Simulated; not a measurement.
# MoTe2: the cell at several levels of theory, part 2 of 3

The system is a MoTe2 bilayer, stacking AA, a generated structure that needn't be the ground state.

Plane waves.

**3. Relaxation with r2SCAN+rVV10**

Start: the result of step 2.

File input.yaml:

```yaml
crystal:
  lattice:
    - [3.5000200649, 0.0, 0.0]
    - [-1.7500100325, 3.03110629, 0.0]
    - [0.0, 0.0, 45.5343651168]
  atoms:
    - { symbol: Mo, position: [0.3333333333, 0.6666666667, 0.2236318135] }
    - { symbol: Te, position: [0.6666666667, 0.3333333333, 0.2635696286] }
    - { symbol: Te, position: [0.6666666667, 0.3333333333, 0.1837111568] }
    - { symbol: Mo, position: [0.3333333333, 0.6666666667, 0.3912883666] }
    - { symbol: Te, position: [0.6666666667, 0.3333333333, 0.4312090234] }
    - { symbol: Te, position: [0.6666666667, 0.3333333333, 0.3513505516] }
  periodic: [true, true, false]
kpoints:
  mp_grid: { grid: [12, 12, 1] }
hamiltonian:
  xc: r2scan
  dispersion: rvv10
scf:
  occupations: { method: fermi_dirac, width: 0.02 }
relax:
  f_tol: 0.005
  cell: {}
```

Command:

```console
$ dft run input.yaml --threads 4 --pin off --max-ram 5529MiB --backend cpu --events-out ev --progress --plain --runs-dir out
```

Output:

```text
Warning: RAYON_NUM_THREADS=4 ignored (pool sized by the plan → 4); use --threads N
Engine: dft, aarch64-unknown-linux-gnu
Pseudopotentials: kind: paw
Pseudopotential: Mo, paw, valence charge 14, recommended cutoff 500 eV (meta_gga), Mo.paw
Pseudopotential: Te, paw, valence charge 16, recommended cutoff 500 eV (meta_gga), Te.paw
Functional definition: r2SCAN+rVV10
  parameter k0 = 0.174
  parameter k1 = 0.065
  parameter a1 = 4.9479
  exchange = r2scan_x(k0 = k0, k1 = k1, a1 = a1)
  correlation = r2scan_c + rvv10(11.95, 0.0093)
Crystal: 6 atoms, lattice volume = 483.071 Å³
Basis set: ecut = 500 eV, 12239 PW (Γ), exchange–correlation on 120×120×1500 points (64 copies of the dense FFT grid, shifted against one another)
Bands: 56, of which v1, the nominal top of the filled ones, is band 46 counted from 1 (45 counted from 0)
Symmetry: 12 space group operations
Space group: P-6m2 (ITA 187), of the structure as read, at distance tolerance 7.8e-5 Å
k-points: 19 of 144 (time reversal used)
Non-local potential: Mo, projectors of the file, l = 0: 3, l = 1: 2, l = 2: 2, l = 3: 1
Non-local potential: Te, projectors of the file, l = 0: 2, l = 1: 2, l = 2: 2, l = 3: 2
PAW form: soft (Blöchl's): semilocal exchange-correlation on the pseudo side does not see the compensation charge
rVV10 density: all electrons in the spheres
PAW frozen core: Mo, regenerated for the run's functional (the file was generated under x = pbe(κ = 0.804, μ = 0.2195149727645171), c = pbe(β = 0.06672455060314922))
PAW frozen core: Te, regenerated for the run's functional (the file was generated under x = pbe(κ = 0.804, μ = 0.2195149727645171), c = pbe(β = 0.06672455060314922))
PAW one-centre angular grid: Mo, 590 points (default); XC on 160 Gauss nodes
PAW one-centre angular grid: Te, 590 points (default); XC on 160 Gauss nodes
Initial density: superposition of atomic densities (neutral atoms: chi_scale 0, normalization atom), corrected by the library's trained network
Initial wavefunctions: pseudopotential atomic-orbital guess
Functional: x = r2scan, c = r2scan + rvv10(b = 11.95, C = 0.0093); τ floored in thin density (d = 2e-4 eV/Å³)
SCF iter   1: F=—  HF=-37904.938924 eV  |F-HF|=—  |Δ(HF+E_count)|=         —  Δρ=4.87e-3  dr2=2.66e-1  dr2_τ=3.97e-2  ethr=1.77e-3  ⟨swp⟩=18.1  Hψ=7136  notcnv=0  defer=1
preconditioner: auto → Resta (q_TF=auto, 2.069 Å⁻¹)  ε∞=2.7  [insulator: Δε(μ)=1.133 eV  Ē_g=7.746 eV  σ=0.020 eV  W_gap=1.00  n_scr=28 (ndim 8)  ℏωp=10.1 eV  f_vac=0.667  D(μ)=0.00/eV (n_scr^D=0)  ε∞_Penn≈2.7  vacuum switching on, ρ_ref=4.4e-3 e/Å³]
SCF iter   2: F=—  HF=-37905.023336 eV  |F-HF|=—  |Δ(HF+E_count)|=   8.44e-2  Δρ=4.47e-3  dr2=4.19e-1  dr2_τ=2.35e-2  ethr=2.89e-4  ⟨swp⟩=4.4  Hψ=2415  notcnv=0  defer=60
SCF iter   3: F=—  HF=-37904.984004 eV  |F-HF|=—  |Δ(HF+E_count)|=   3.93e-2  Δρ=1.82e-3  dr2=5.99e-3  dr2_τ=3.28e-4  ethr=2.89e-4  ⟨swp⟩=3.5  Hψ=1548  notcnv=0  defer=60
SCF iter   4: F=—  HF=-37904.994058 eV  |F-HF|=—  |Δ(HF+E_count)|=   1.01e-2  Δρ=5.90e-4  dr2=1.46e-2  dr2_τ=2.57e-4  ethr=6.52e-6  ⟨swp⟩=4.6  Hψ=3014  notcnv=0  defer=60
SCF iter   5: F=—  HF=-37904.993121 eV  |F-HF|=—  |Δ(HF+E_count)|=   9.38e-4  Δρ=2.60e-4  dr2=1.17e-3  dr2_τ=3.63e-5  ethr=6.52e-6  ⟨swp⟩=3.0  Hψ=1610  notcnv=0  defer=60
SCF iter   6: F=—  HF=-37904.993036 eV  |F-HF|=—  |Δ(HF+E_count)|=   8.44e-5  Δρ=5.40e-5  dr2=7.78e-6  dr2_τ=3.12e-6  ethr=1.27e-6  ⟨swp⟩=3.3  Hψ=1592  notcnv=0  defer=60
SCF iter   7: F=—  HF=-37904.993099 eV  |F-HF|=—  |Δ(HF+E_count)|=   6.29e-5  Δρ=2.20e-5  dr2=3.31e-6  dr2_τ=1.17e-7  ethr=8.45e-9  ⟨swp⟩=4.4  Hψ=2698  notcnv=0  defer=60
SCF iter   8: F=—  HF=-37904.993101 eV  |F-HF|=—  |Δ(HF+E_count)|=   1.91e-6  Δρ=5.24e-6  dr2=1.30e-7  dr2_τ=1.91e-8  ethr=3.60e-9  ⟨swp⟩=3.3  Hψ=1740  notcnv=0  defer=60
SCF iter   9: F=-37904.993101 eV  HF=-37904.993101 eV  |F-HF|=8.66e-10  |Δ(HF+E_count)|=   1.40e-7  Δρ=1.65e-6  dr2=1.73e-8  dr2_τ=4.30e-10  ethr=1.09e-10  ⟨swp⟩=7.0  Hψ=4531  notcnv=0
SCF 1 converged in 9 iterations: F = -37904.993101 eV  dr2 = 1.73e-8
relax step   1: F+E_penalty+E_count = -37904.99310114 eV  Δ(F+E_penalty+E_count) = +0.000e0 eV  max|allowed force component| = 1.973e-1 eV/Å  Δτ_max = 0.0000 Å  P = +2.045 N/m  Ω = 483.071 Å³  fix = [c, alpha, beta]  reactions: c +0.000 N/m  (9 SCF iters, dr2 threshold 1.00e-7 eV, accepted)
Crystal: 6 atoms, lattice volume = 504.114 Å³
Basis set: ecut = 500 eV, 12935 PW (Γ), exchange–correlation on 120×120×1500 points (64 copies of the dense FFT grid, shifted against one another)
rVV10 density: all electrons in the spheres
Initial density: handed on by an earlier stage of this run
Initial wavefunctions: those handed on with the density
iter 1 solved again at ethr=1.45e-4 eV; its pass at ethr=3.10e-3 eV (dr2=1.33e-1 eV) is discarded
SCF iter   1: F=—  HF=-37903.354655 eV  |F-HF|=—  |Δ(HF+E_count)|=         —  Δρ=5.34e-3  dr2=1.32e-1  dr2_τ=3.00e0  ethr=1.45e-4  ⟨swp⟩=3.8  Hψ=7552  notcnv=0
preconditioner: auto → Resta (q_TF=auto, 2.055 Å⁻¹)  ε∞=2.7  [insulator: Δε(μ)=1.003 eV  Ē_g=7.632 eV  σ=0.020 eV  W_gap=1.00  n_scr=58 (ndim 8)  ℏωp=9.9 eV  f_vac=0.673  D(μ)=0.00/eV (n_scr^D=0)  ε∞_Penn≈2.7  vacuum switching on, ρ_ref=4.2e-3 e/Å³]
SCF iter   2: F=—  HF=-37904.948058 eV  |F-HF|=—  |Δ(HF+E_count)|=    1.59e0  Δρ=3.66e-3  dr2=9.61e-2  dr2_τ=2.72e-3  ethr=1.44e-4  ⟨swp⟩=5.5  Hψ=2898  notcnv=0
SCF iter   3: F=—  HF=-37904.960344 eV  |F-HF|=—  |Δ(HF+E_count)|=   1.23e-2  Δρ=2.41e-3  dr2=1.38e-1  dr2_τ=2.46e-3  ethr=1.04e-4  ⟨swp⟩=5.5  Hψ=2196  notcnv=0  defer=8
SCF iter   4: F=—  HF=-37904.953859 eV  |F-HF|=—  |Δ(HF+E_count)|=   6.49e-3  Δρ=5.82e-4  dr2=2.73e-3  dr2_τ=5.97e-4  ethr=1.04e-4  ⟨swp⟩=4.4  Hψ=1878  notcnv=0  defer=26
SCF iter   5: F=—  HF=-37904.953275 eV  |F-HF|=—  |Δ(HF+E_count)|=   5.83e-4  Δρ=2.40e-4  dr2=2.31e-4  dr2_τ=2.35e-5  ethr=2.97e-6  ⟨swp⟩=3.7  Hψ=2552  notcnv=0  defer=32
SCF iter   6: F=—  HF=-37904.953507 eV  |F-HF|=—  |Δ(HF+E_count)|=   2.32e-4  Δρ=1.68e-4  dr2=4.06e-4  dr2_τ=2.46e-5  ethr=2.51e-7  ⟨swp⟩=3.2  Hψ=2123  notcnv=0  defer=32
SCF iter   7: F=—  HF=-37904.953471 eV  |F-HF|=—  |Δ(HF+E_count)|=   3.61e-5  Δρ=4.52e-5  dr2=1.45e-5  dr2_τ=1.53e-6  ethr=2.51e-7  ⟨swp⟩=2.8  Hψ=1466  notcnv=0  defer=32
SCF iter   8: F=—  HF=-37904.953475 eV  |F-HF|=—  |Δ(HF+E_count)|=   3.97e-6  Δρ=1.68e-5  dr2=1.24e-6  dr2_τ=5.59e-8  ethr=1.58e-8  ⟨swp⟩=3.3  Hψ=1877  notcnv=0  defer=32
SCF iter   9: F=-37904.953476 eV  HF=-37904.953476 eV  |F-HF|=1.66e-8  |Δ(HF+E_count)|=   5.10e-7  Δρ=4.45e-6  dr2=1.04e-7  dr2_τ=2.68e-9  ethr=6.52e-10  ⟨swp⟩=7.0  Hψ=4598  notcnv=0
SCF 2 converged in 9 iterations: F = -37904.953476 eV  dr2 = 1.04e-7
relax step   2: F+E_penalty+E_count = -37904.95347582 eV  Δ(F+E_penalty+E_count) = +3.963e-2 eV  max|allowed force component| = 6.511e-1 eV/Å  Δτ_max = 0.1911 Å  P = +0.046 N/m  Ω = 504.114 Å³  energy of the carried Pulay correction = -1.332e-3 eV  fix = [c, alpha, beta]  (9 SCF iters, dr2 threshold 6.00e-7 eV, rejected (line search))
Crystal: 6 atoms, lattice volume = 491.773 Å³
Basis set: ecut = 500 eV, 12539 PW (Γ), exchange–correlation on 120×120×1500 points (64 copies of the dense FFT grid, shifted against one another)
rVV10 density: all electrons in the spheres
iter 1 solved again at ethr=3.95e-5 eV; its pass at ethr=3.10e-3 eV (dr2=3.63e-2 eV) is discarded
SCF iter   1: F=—  HF=-37904.774278 eV  |F-HF|=—  |Δ(HF+E_count)|=         —  Δρ=2.82e-3  dr2=3.86e-2  dr2_τ=5.32e-1  ethr=3.95e-5  ⟨swp⟩=4.6  Hψ=7227  notcnv=0
preconditioner: auto → Resta (q_TF=auto, 2.063 Å⁻¹)  ε∞=2.7  [insulator: Δε(μ)=1.196 eV  Ē_g=7.710 eV  σ=0.020 eV  W_gap=1.00  n_scr=46 (ndim 8)  ℏωp=10.0 eV  f_vac=0.665  D(μ)=0.00/eV (n_scr^D=0)  ε∞_Penn≈2.7  vacuum switching on, ρ_ref=4.3e-3 e/Å³]
SCF iter   2: F=—  HF=-37905.019043 eV  |F-HF|=—  |Δ(HF+E_count)|=   2.45e-1  Δρ=1.73e-3  dr2=1.90e-2  dr2_τ=1.15e-3  ethr=3.95e-5  ⟨swp⟩=4.4  Hψ=2817  notcnv=0
SCF iter   3: F=—  HF=-37905.023542 eV  |F-HF|=—  |Δ(HF+E_count)|=   4.50e-3  Δρ=9.48e-4  dr2=3.18e-2  dr2_τ=2.67e-4  ethr=2.07e-5  ⟨swp⟩=4.7  Hψ=2007  notcnv=0
SCF iter   4: F=—  HF=-37905.021717 eV  |F-HF|=—  |Δ(HF+E_count)|=   1.82e-3  Δρ=4.20e-4  dr2=7.21e-4  dr2_τ=8.34e-5  ethr=2.07e-5  ⟨swp⟩=4.1  Hψ=1860  notcnv=0
SCF iter   5: F=—  HF=-37905.021945 eV  |F-HF|=—  |Δ(HF+E_count)|=   2.28e-4  Δρ=1.33e-4  dr2=1.56e-4  dr2_τ=1.04e-5  ethr=7.84e-7  ⟨swp⟩=4.2  Hψ=2537  notcnv=0
SCF iter   6: F=—  HF=-37905.021959 eV  |F-HF|=—  |Δ(HF+E_count)|=   1.43e-5  Δρ=9.14e-5  dr2=1.16e-4  dr2_τ=7.54e-6  ethr=1.69e-7  ⟨swp⟩=3.1  Hψ=1709  notcnv=0
SCF iter   7: F=—  HF=-37905.021951 eV  |F-HF|=—  |Δ(HF+E_count)|=   8.15e-6  Δρ=3.70e-5  dr2=1.71e-5  dr2_τ=1.48e-7  ethr=1.27e-7  ⟨swp⟩=1.9  Hψ=1370  notcnv=0
SCF iter   8: F=—  HF=-37905.021955 eV  |F-HF|=—  |Δ(HF+E_count)|=   3.51e-6  Δρ=1.07e-5  dr2=1.31e-6  dr2_τ=1.15e-8  ethr=1.85e-8  ⟨swp⟩=2.3  Hψ=1505  notcnv=0
SCF iter   9: F=—  HF=-37905.022009 eV  |F-HF|=—  |Δ(HF+E_count)|=   5.48e-5  Δρ=1.72e-6  dr2=2.13e-8  dr2_τ=6.73e-10  ethr=1.43e-9  ⟨swp⟩=3.2  Hψ=2005  notcnv=0
SCF iter  10: F=—  HF=-37905.022010 eV  |F-HF|=—  |Δ(HF+E_count)|=   2.74e-8  Δρ=3.66e-7  dr2=1.04e-9  dr2_τ=5.60e-11  ethr=2.32e-11  ⟨swp⟩=3.5  Hψ=2316  notcnv=0
SCF iter  11: F=—  HF=-37905.022010 eV  |F-HF|=—  |Δ(HF+E_count)|=   1.30e-9  Δρ=1.18e-7  dr2=1.08e-10  dr2_τ=4.90e-12  ethr=1.13e-12  ⟨swp⟩=3.8  Hψ=2605  notcnv=0
SCF iter  12: F=—  HF=-37905.022010 eV  |F-HF|=—  |Δ(HF+E_count)|=  1.82e-10  Δρ=3.33e-8  dr2=2.12e-11  dr2_τ=3.22e-13  ethr=1.00e-12  ⟨swp⟩=2.1  Hψ=1339  notcnv=0
SCF iter  13: F=-37905.022010 eV  HF=-37905.022010 eV  |F-HF|=2.33e-10  |Δ(HF+E_count)|=  4.29e-10  Δρ=1.57e-8  dr2=2.13e-12  dr2_τ=8.30e-14  ethr=1.00e-12  ⟨swp⟩=9.7  Hψ=6017  notcnv=0
SCF 3 converged in 13 iterations: F = -37905.022010 eV  dr2 = 2.13e-12
relax step   3: F+E_penalty+E_count = -37905.02200950 eV  Δ(F+E_penalty+E_count) = -2.891e-2 eV  max|allowed force component| = 4.364e-2 eV/Å  Δτ_max = 0.0920 Å  P = +0.622 N/m  Ω = 491.773 Å³  energy of the carried Pulay correction = -5.579e-4 eV  fix = [c, alpha, beta]  reactions: c +0.000 N/m  (13 SCF iters, accepted)
Crystal: 6 atoms, lattice volume = 492.876 Å³
Basis set: ecut = 500 eV, 12575 PW (Γ), exchange–correlation on 120×120×1500 points (64 copies of the dense FFT grid, shifted against one another)
rVV10 density: all electrons in the spheres
iter 1 solved again at ethr=8.44e-6 eV; its pass at ethr=3.10e-3 eV (dr2=7.76e-3 eV) is discarded
SCF iter   1: F=—  HF=-37904.914171 eV  |F-HF|=—  |Δ(HF+E_count)|=         —  Δρ=1.40e-3  dr2=7.81e-3  dr2_τ=2.12e-1  ethr=8.44e-6  ⟨swp⟩=4.1  Hψ=6078  notcnv=0
preconditioner: auto → Resta (q_TF=auto, 2.063 Å⁻¹)  ε∞=2.7  [insulator: Δε(μ)=1.168 eV  Ē_g=7.669 eV  σ=0.020 eV  W_gap=1.00  n_scr=46 (ndim 8)  ℏωp=10.0 eV  f_vac=0.666  D(μ)=0.00/eV (n_scr^D=0)  ε∞_Penn≈2.7  vacuum switching on, ρ_ref=4.3e-3 e/Å³]
SCF iter   2: F=—  HF=-37905.022709 eV  |F-HF|=—  |Δ(HF+E_count)|=   1.09e-1  Δρ=1.10e-3  dr2=9.02e-3  dr2_τ=4.43e-4  ethr=8.44e-6  ⟨swp⟩=4.1  Hψ=2839  notcnv=0
SCF iter   3: F=—  HF=-37905.024069 eV  |F-HF|=—  |Δ(HF+E_count)|=   1.36e-3  Δρ=7.48e-4  dr2=1.22e-2  dr2_τ=4.39e-4  ethr=8.44e-6  ⟨swp⟩=4.1  Hψ=1946  notcnv=0
SCF iter   4: F=—  HF=-37905.023363 eV  |F-HF|=—  |Δ(HF+E_count)|=   7.06e-4  Δρ=1.68e-4  dr2=8.69e-5  dr2_τ=3.43e-5  ethr=8.44e-6  ⟨swp⟩=3.5  Hψ=1837  notcnv=0
SCF iter   5: F=—  HF=-37905.023414 eV  |F-HF|=—  |Δ(HF+E_count)|=   5.05e-5  Δρ=7.07e-5  dr2=6.75e-5  dr2_τ=3.07e-6  ethr=9.45e-8  ⟨swp⟩=4.4  Hψ=2536  notcnv=0
SCF iter   6: F=—  HF=-37905.023415 eV  |F-HF|=—  |Δ(HF+E_count)|=   1.35e-6  Δρ=4.70e-5  dr2=2.36e-5  dr2_τ=9.89e-7  ethr=7.34e-8  ⟨swp⟩=2.3  Hψ=1268  notcnv=0
SCF iter   7: F=—  HF=-37905.023419 eV  |F-HF|=—  |Δ(HF+E_count)|=   3.37e-6  Δρ=1.69e-5  dr2=2.94e-6  dr2_τ=6.17e-8  ethr=2.56e-8  ⟨swp⟩=2.3  Hψ=1510  notcnv=0
SCF iter   8: F=-37905.023420 eV  HF=-37905.023420 eV  |F-HF|=2.72e-8  |Δ(HF+E_count)|=   1.37e-6  Δρ=2.89e-6  dr2=8.37e-8  dr2_τ=4.63e-9  ethr=2.32e-10  ⟨swp⟩=5.9  Hψ=5512  notcnv=0
SCF 4 converged in 8 iterations: F = -37905.023420 eV  dr2 = 8.37e-8
relax step   4: F+E_penalty+E_count = -37905.02342000 eV  Δ(F+E_penalty+E_count) = -1.410e-3 eV  max|allowed force component| = 1.950e-2 eV/Å  Δτ_max = 0.0321 Å  P = +0.250 N/m  Ω = 492.876 Å³  energy of the carried Pulay correction = -6.279e-4 eV  fix = [c, alpha, beta]  reactions: c +0.000 N/m  (8 SCF iters, dr2 threshold 2.14e-7 eV, accepted)
Crystal: 6 atoms, lattice volume = 493.691 Å³
Basis set: ecut = 500 eV, 12611 PW (Γ), exchange–correlation on 120×120×1500 points (64 copies of the dense FFT grid, shifted against one another)
rVV10 density: all electrons in the spheres
iter 1 solved again at ethr=2.51e-7 eV; its pass at ethr=3.10e-3 eV (dr2=2.31e-4 eV) is discarded
SCF iter   1: F=—  HF=-37905.021392 eV  |F-HF|=—  |Δ(HF+E_count)|=         —  Δρ=1.85e-4  dr2=2.44e-4  dr2_τ=3.39e-3  ethr=2.51e-7  ⟨swp⟩=4.5  Hψ=6680  notcnv=0
preconditioner: auto → Resta (q_TF=auto, 2.062 Å⁻¹)  ε∞=2.7  [insulator: Δε(μ)=1.156 eV  Ē_g=7.664 eV  σ=0.020 eV  W_gap=1.00  n_scr=46 (ndim 8)  ℏωp=10.0 eV  f_vac=0.665  D(μ)=0.00/eV (n_scr^D=0)  ε∞_Penn≈2.7  vacuum switching on, ρ_ref=4.3e-3 e/Å³]
SCF iter   2: F=—  HF=-37905.023469 eV  |F-HF|=—  |Δ(HF+E_count)|=   2.08e-3  Δρ=1.67e-4  dr2=2.95e-4  dr2_τ=1.83e-5  ethr=2.51e-7  ⟨swp⟩=3.4  Hψ=2491  notcnv=0
SCF iter   3: F=—  HF=-37905.023454 eV  |F-HF|=—  |Δ(HF+E_count)|=   1.51e-5  Δρ=9.64e-5  dr2=4.65e-5  dr2_τ=4.58e-6  ethr=2.51e-7  ⟨swp⟩=3.0  Hψ=1686  notcnv=0
SCF iter   4: F=—  HF=-37905.023475 eV  |F-HF|=—  |Δ(HF+E_count)|=   2.09e-5  Δρ=2.82e-5  dr2=3.41e-6  dr2_τ=6.04e-7  ethr=5.05e-8  ⟨swp⟩=3.2  Hψ=1870  notcnv=0
SCF iter   5: F=—  HF=-37905.023526 eV  |F-HF|=—  |Δ(HF+E_count)|=   5.13e-5  Δρ=8.21e-6  dr2=2.99e-6  dr2_τ=4.64e-8  ethr=3.71e-9  ⟨swp⟩=3.6  Hψ=2258  notcnv=0
SCF iter   6: F=—  HF=-37905.023526 eV  |F-HF|=—  |Δ(HF+E_count)|=   1.80e-7  Δρ=4.79e-6  dr2=2.40e-7  dr2_τ=7.16e-9  ethr=3.25e-9  ⟨swp⟩=2.1  Hψ=1204  notcnv=0
SCF iter   7: F=-37905.023526 eV  HF=-37905.023526 eV  |F-HF|=6.26e-9  |Δ(HF+E_count)|=   2.73e-8  Δρ=1.48e-6  dr2=1.29e-8  dr2_τ=6.81e-10  ethr=3.76e-11  ⟨swp⟩=5.9  Hψ=5452  notcnv=0
SCF 5 converged in 7 iterations: F = -37905.023526 eV  dr2 = 1.29e-8
relax step   5: F+E_penalty+E_count = -37905.02352590 eV  Δ(F+E_penalty+E_count) = -1.059e-4 eV  max|allowed force component| = 3.941e-3 eV/Å  Δτ_max = 0.0040 Å  P = -0.017 N/m  Ω = 493.691 Å³  energy of the carried Pulay correction = -6.795e-4 eV  fix = [c, alpha, beta]  reactions: c -0.000 N/m  (7 SCF iters, dr2 threshold 3.46e-8 eV, accepted)
rVV10 density: all electrons in the spheres
Initial wavefunctions: pseudopotential atomic-orbital guess (no wavefunctions were taken with the density)
iter 1 solved again at ethr=2.94e-8 eV; its pass at ethr=3.10e-3 eV (dr2=2.70e-5 eV) is discarded
SCF iter   1: F=—  HF=-37905.024169 eV  |F-HF|=—  |Δ(HF+E_count)|=         —  Δρ=2.54e-5  dr2=2.65e-7  dr2_τ=2.47e-6  ethr=2.94e-8  ⟨swp⟩=7.6  Hψ=12368  notcnv=0
preconditioner: auto → Resta (q_TF=auto, 2.062 Å⁻¹)  ε∞=2.7  [insulator: Δε(μ)=1.156 eV  Ē_g=7.661 eV  σ=0.020 eV  W_gap=1.00  n_scr=46 (ndim 8)  ℏωp=10.0 eV  f_vac=0.665  D(μ)=0.00/eV (n_scr^D=0)  ε∞_Penn≈2.7  vacuum switching on, ρ_ref=4.3e-3 e/Å³]
SCF iter   2: F=—  HF=-37905.024234 eV  |F-HF|=—  |Δ(HF+E_count)|=   6.48e-5  Δρ=1.28e-5  dr2=6.99e-8  dr2_τ=1.73e-7  ethr=2.88e-10  ⟨swp⟩=4.6  Hψ=3269  notcnv=0
SCF iter   3: F=—  HF=-37905.024243 eV  |F-HF|=—  |Δ(HF+E_count)|=   8.84e-6  Δρ=2.48e-6  dr2=8.85e-8  dr2_τ=5.96e-9  ethr=7.60e-11  ⟨swp⟩=3.8  Hψ=2580  notcnv=0
SCF iter   4: F=—  HF=-37905.024243 eV  |F-HF|=—  |Δ(HF+E_count)|=   1.29e-8  Δρ=9.52e-7  dr2=3.05e-9  dr2_τ=7.63e-10  ethr=7.60e-11  ⟨swp⟩=2.9  Hψ=1472  notcnv=0
SCF iter   5: F=—  HF=-37905.024243 eV  |F-HF|=—  |Δ(HF+E_count)|=   1.30e-8  Δρ=1.88e-7  dr2=2.74e-10  dr2_τ=1.86e-11  ethr=3.31e-12  ⟨swp⟩=3.6  Hψ=1942  notcnv=0
SCF iter   6: F=—  HF=-37905.024243 eV  |F-HF|=—  |Δ(HF+E_count)|=  1.46e-10  Δρ=1.26e-7  dr2=3.94e-10  dr2_τ=1.18e-11  ethr=1.00e-12  ⟨swp⟩=2.8  Hψ=1559  notcnv=0
SCF iter   7: F=—  HF=-37905.024243 eV  |F-HF|=—  |Δ(HF+E_count)|=  4.58e-10  Δρ=3.50e-8  dr2=1.33e-11  dr2_τ=9.45e-13  ethr=1.00e-12  ⟨swp⟩=9.3  Hψ=6837  notcnv=0
SCF iter   8: F=-37905.024243 eV  HF=-37905.024243 eV  |F-HF|=2.55e-10  |Δ(HF+E_count)|=  5.82e-11  Δρ=1.04e-8  dr2=9.58e-13  dr2_τ=9.05e-14  ethr=1.00e-12  ⟨swp⟩=8.2  Hψ=5123  notcnv=0
SCF 6 converged in 8 iterations: F = -37905.024243 eV  dr2 = 9.58e-13
relax step   6: F+E_penalty+E_count = -37905.02424275 eV  Δ(F+E_penalty+E_count) = -7.168e-4 eV  max|allowed force component| = 3.980e-3 eV/Å  Δτ_max = 0.0000 Å  P = -0.012 N/m  Ω = 493.691 Å³  fix = [c, alpha, beta]  reactions: c -0.000 N/m  stress off target by 1.22e-2 N/m on what of the cell is left free  SCF on the basis re-selected at this cell (its energy is not comparable with the rows above)  (8 SCF iters)
basis re-selected at this cell: Δ(F+E_penalty+E_count) = -7.168e-4 eV, ΔP = +0.004 N/m vs the last step (what re-selecting the basis moved, of the pressure what is left beyond the Pulay correction that the steps carried, after the strain that the cell walked since its last selection, with what the two solves' SCF thresholds leave and, on support functions, any second-order correction that the steps lacked; it is no measure of the basis error at this ecutwfc). This SCF's stress stands 1.22e-2 N/m from its target on what of the cell is left free (relax.cell.stress_2d_tol is 5.00e-2 N/m) and its largest allowed force component is 3.98e-3 eV/Å (relax.f_tol is 5.00e-3 eV/Å): within both
SCF converged after 8 iterations
Free energy (F): -37905.024243 eV
Harris-Foulkes:  -37905.024243 eV  (|F-HF|=2.55e-10)
Internal energy: -37905.024243 eV  (E = F + TS)
E sigma→0 (E₀):  -37905.024243 eV
Fermi energy:    -4.487640 eV
--- Per-component energies (eV) ---
  E_band       = -2807.262868
  E_kinetic    = 1604.384473
  E_local      = -469254.904802  (includes V_loc(G=0)·N_el)
  E_nonlocal   = -953.818511
  E_hartree    = 234275.593429
  E_xc         = -806.806144
  E_vxc        = -957.629653  (∫ρ·V_xc dr)
  E_paw        = -25182.311384  (= ΣΔE_a)
  E_vpaw       = -1857.827724  (= ΣTr[D̂ρ^β])
  E_aug_tail   = 0.000070  (compensation charges beyond the density's cutoff)
  E_vtau       = 61.346910  (kinetic-family band-sum trace: ∫τ·v_τ [+ j·A + Jᵃ·Aᵃ] dr)
  E_ewald      = 222412.141611
  E_core_change = 0.697015  (= ΣΔE_core)
  E_smearing   = -0.000000  (= −TS)
  E_closure    = -0.000000  (closes the sum)
  Σ components = -37905.024243   (vs F -37905.024243, Δ=0.00e0)
--- Forces (eV/Å), atoms counted from 1 ---
  atom   1  Mo    -0.00000000     0.00000000     0.00176573
  atom   2  Te     0.00000000    -0.00000000    -0.00398034
  atom   3  Te     0.00000000     0.00000000     0.00130750
  atom   4  Mo    -0.00000000     0.00000000    -0.00176573
  atom   5  Te     0.00000000     0.00000000    -0.00130750
  atom   6  Te     0.00000000    -0.00000000     0.00398034
  max |Σ_I F_I| component: 2.78e-17 eV/Å
--- 2D stress c σ (N/m, compression-positive) ---
       -0.012168      -0.000000      -0.000000
       -0.000000      -0.012168       0.000000
        0.000000       0.000000       0.000000
  P = ½ c Tr σ = -0.0122 N/m
--- Relaxed structure (5 steps of the walk, 4 accepted, 1 SCFs on fresh bases) ---
  F+E_penalty+E_count = -37905.02424275 eV   max|allowed force component| = 3.980e-3 eV/Å   (the final SCF, on the basis selected at the relaxed cell)
  cell:  # Å, volume = 493.6906 Å³
    - [3.538282365788978, 2.918314989439998e-11, 0.0]
    - [-1.769141182919762, 3.0642424145211664, 0.0]
    - [0.0, 0.0, 45.5343651168]
  atoms:
    - { symbol: Mo, position: [0.33333333333333337, 0.6666666666666667, 0.22134889806006441] }
    - { symbol: Te, position: [0.6666666666666667, 0.33333333333333326, 0.2607978609754775] }
    - { symbol: Te, position: [0.6666666666666667, 0.33333333333333326, 0.18194229560074718] }
    - { symbol: Mo, position: [0.33333333333333337, 0.6666666666666667, 0.3935712821066023] }
    - { symbol: Te, position: [0.6666666666666667, 0.33333333333333326, 0.4329778845659195] }
    - { symbol: Te, position: [0.6666666666666667, 0.33333333333333326, 0.35412231919118914] }
```

Wall time 3.3 min (4 threads of Arm Neoverse V2, shared host); peak memory 2.2 GiB.

Ionic steps:

```tsv
step	energy change (meV/atom)	largest force (eV/Å)	area (Å²/atom)
1	0.0	0.1973	1.768
2*	6.6	0.6511	1.845
3	-4.8	0.0436	1.800
4	-5.1	0.0195	1.804
5	-5.1	0.0039	1.807
6	-5.2	0.0040	1.807
```

A star marks a trial step that the optimiser took back.

The table lists every geometry solved, with passes on a fresh basis, whose energies don't compare exactly with the rows above.

```
                       before   after    change
                a (Å)   3.500   3.538   +1.09 %
       area (Å²/atom)   1.768   1.807   +2.20 %
shortest distance (Å)   2.718   2.719   +0.04 %
        thickness (Å)  11.270  11.431  +0.161 Å
```

(Continued in part 3 of 3.)
